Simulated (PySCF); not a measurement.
# One shape, several levels: GaH3F− ([GaFH3]-)

Aim: a comparison of 6 runs (SVWN5/STO-6G, UPBE0/STO-6G, wB97X-V/STO-6G, NEVPT2(2,2)/STO-6G, CCSD(T)/STO-6G, UCCSD(T)/STO-6G) of GaH3F− ([GaFH3]-). Input form: a Python script.

The results are computed with PySCF 2.14.0.

16 further runs of the same task are left out: 8 that didn't finish, 8 set aside as unsound or not needed.

## 1. The structure to begin with

The species is GaH3F− (5 atoms), meant as a singlet with charge -1. As SMILES, `[H][Ga-]([H])([H])[F]`. The Ga1–H5 distance was set to 1.866 Å, away from the relaxed value.

Bond lengths: Ga1–F2 1.780 Å, Ga1–H3 1.555 Å, Ga1–H4 1.553 Å. Angles: F2–Ga1–H3 106.3°, F2–Ga1–H4 106.5°, H3–Ga1–H4 112.2°.

## 2. A single-point energy at SVWN5/STO-6G (run 1)

geometry.xyz reads:

```xyz
5

Ga     0.147231     0.258782    -0.002270
F      0.160951     0.238952     1.777270
H      1.635901     0.269532    -0.450230
H     -0.602819     1.552072    -0.424360
H     -0.745820    -1.288010    -0.541120
```

run.py reads:

```python
from pyscf import gto, dft

mol = gto.M(
    atom='geometry.xyz',
    verbose=4,
    charge=-1,
    basis='sto-6g',
    max_memory=1860,
    spin=0,
)

myscf = dft.RKS(mol, xc='svwn')
myscf.conv_tol = 1e-10
myscf.grids.level = 5
myscf.kernel()
if not myscf.converged:
    myscf = myscf.newton().run(myscf.mo_coeff, myscf.mo_occ)

e_tot = myscf.e_tot
print('Final energy', e_tot)
```

Command:

```bash
$ OMP_NUM_THREADS=1 python run.py
```

Standard output:

```text
PySCF version 2.14.0

[... 56 lines left out ...]
WARN: HOMO 0.817013244355712 == LUMO 0.817331389190723
[... 24 lines left out ...]
converged SCF energy = -2011.08596830256
Final energy -2011.0859683025626
```

It took 3.3 s on 1 thread of Arm Neoverse V2, shared host; peak memory 0.15 GiB.

## 3. The energy at UPBE0/STO-6G (run 2)

calc.py reads:

```python
from pyscf import gto, dft

mol = gto.M(
    atom='''
Ga     0.147231     0.258782    -0.002270
F      0.160951     0.238952     1.777270
H      1.635901     0.269532    -0.450230
H     -0.602819     1.552072    -0.424360
H     -0.745820    -1.288010    -0.541120
''',
    spin=0,
    charge=-1,
    basis='sto-6g',
    max_memory=1860,
    verbose=3,
)

calc0 = dft.UKS(mol)
calc0.xc = 'pbe0'
calc0.conv_tol = 1e-10
calc0.grids.level = 5
calc0.kernel()
if not calc0.converged:
    calc0 = calc0.newton().run(calc0.mo_coeff, calc0.mo_occ)
for _ in range(3):
    mo, _, stable, _ = calc0.stability(return_status=True)
    if stable:
        break
    calc0.kernel(calc0.make_rdm1(mo, calc0.mo_occ))

e_final = calc0.e_tot
print(f'total energy: {e_final:.8f} hartree')
```

Command:

```bash
$ OMP_NUM_THREADS=1 python calc.py
```

Standard output:

```text
WARN: HOMO 0.705492907058953 >= LUMO 0.705648144306926

converged SCF energy = -2014.74414007474  <S^2> = 1.030287e-11  2S+1 = 1
<class 'pyscf.dft.uks.UKS'> wavefunction is stable in the internal stability analysis
total energy: -2014.74414007 hartree
```

It took 26 s on 1 thread of Arm Neoverse V2, shared host; peak memory 0.37 GiB.

Runs 3 to 4 aren't shown in full; the table further down has their settings and results.

## 4. A single-point energy at CCSD(T)/STO-6G (run 5)

calc.py reads:

```python
from pyscf import gto, cc

system = gto.Mole()
system.atom = '''
Ga     0.147231     0.258782    -0.002270
F      0.160951     0.238952     1.777270
H      1.635901     0.269532    -0.450230
H     -0.602819     1.552072    -0.424360
H     -0.745820    -1.288010    -0.541120
'''
system.basis = 'sto-6g'
system.charge = -1
system.verbose = 3
system.max_memory = 1860
system.build()

mf = system.RHF()
mf.conv_tol = 1e-10
mf.kernel()
if not mf.converged:
    mf = mf.newton().run(mf.mo_coeff, mf.mo_occ)

mycc = cc.CCSD(mf, frozen=10)
mycc.kernel()
e_t = mycc.ccsd_t()
etot = mycc.e_tot + e_t
print(f'total energy: {etot:.8f} hartree')
```

Command:

```bash
$ OMP_NUM_THREADS=1 python calc.py
```

Standard output:

```text
converged SCF energy = -2013.21818670959
E(CCSD) = -2013.310281202535  E_corr = -0.09209449294726857
CCSD(T) correction = -0.00852225431083519
total energy: -2013.31880346 hartree
```

It took 1.3 s on 1 thread of Arm Neoverse V2, shared host; peak memory 0.12 GiB.

## 5. A single-point energy at UCCSD(T)/STO-6G (run 6)

run.py reads:

```python
from pyscf import gto, cc

system = gto.Mole()
system.atom = '''
Ga     0.278226     0.489027    -0.004290
F      0.304153     0.451554     3.358554
H      3.091405     0.509342    -0.850811
H     -1.139163     2.932991    -0.801924
H     -1.409396    -2.433986    -1.022569
'''
system.verbose = 3
system.charge = -1
system.unit = 'bohr'
system.basis = 'sto-6g'
system.max_memory = 1860
system.build()

mf = system.UHF()
mf.conv_tol = 1e-10
mf.kernel()
if not mf.converged:
    mf = mf.newton().run(mf.mo_coeff, mf.mo_occ)
for _ in range(3):
    mo, _, stable, _ = mf.stability(return_status=True)
    if stable:
        break
    mf.kernel(mf.make_rdm1(mo, mf.mo_occ))

mycc = cc.CCSD(mf, frozen=10)
mycc.kernel()
e_t = mycc.ccsd_t()
e_tot = mycc.e_tot + e_t
print('E(%s) = %.9f' % ('CCSD(T)', e_tot))
```

Command:

```bash
$ OMP_NUM_THREADS=1 python run.py
```

Standard output:

```text
converged SCF energy = -2013.21818668283  <S^2> = 9.9944941e-11  2S+1 = 1
<class 'pyscf.scf.uhf.UHF'> wavefunction is stable in the internal stability analysis
E(UCCSD) = -2013.310281240924  E_corr = -0.09209455809589953
UCCSD(T) correction = -0.00852225056227444
E(CCSD(T)) = -2013.318803491
```

Wall time 1.4 s (1 thread of Arm Neoverse V2, shared host); peak memory 0.12 GiB.

## 6. The series

```csv
run,level,follow instability,nlc grid,energy (Eh),HOMO energy (eV),LUMO energy (eV),HOMO–LUMO gap (eV),wall time
1,SVWN5/STO-6G,–,–,-2011.085968,9.94,12.22,2.27,3.3 s
2,UPBE0/STO-6G,yes,–,-2014.744140,7.52,13.46,5.94,26 s
3,wB97X-V/STO-6G,–,1,-2014.884833,4.95,15.91,10.95,32 s
4,"NEVPT2(2,2)/STO-6G",–,–,-2013.295494,1.49,18.42,16.93,1.8 s
5,CCSD(T)/STO-6G,–,–,-2013.318803,1.49,18.42,16.93,1.3 s
6,UCCSD(T)/STO-6G,yes,–,-2013.318803,1.49,18.42,16.93,1.4 s
```

## 7. Results

| quantity | value |
| --- | --- |
| run 6: total energy | -2013.31880 Eh |
| run 6: HOMO energy (Hartree–Fock orbitals) | 1.49 eV |
| run 6: LUMO energy (Hartree–Fock orbitals) | 18.42 eV |
| run 6: HOMO–LUMO gap (to an unbound level, set by the basis) | 16.93 eV |
| run 6: correlation energy (10 core orbitals frozen) | -100.6 mEh |
| run 6: (T) correction | -8.52 mEh |
| run 6: T1 diagnostic | 0.024 |

In words: Over runs 1, 2, 3 the HOMO–LUMO gap runs from 2.27 eV (SVWN5/STO-6G) to 10.95 eV (wB97X-V/STO-6G). The empty levels of an anion lie above zero and hang on the basis. Totals of different functionals can't be ranked against each other. In runs 1, 2, 3, 4, 5, 6 the HOMO lies above zero, so the outermost electron may be held by the basis alone. In runs 1, 2, 3, 4, 5, 6 the basis is minimal, so the values are rough. All runs together took 65 s, the longest 32 s.
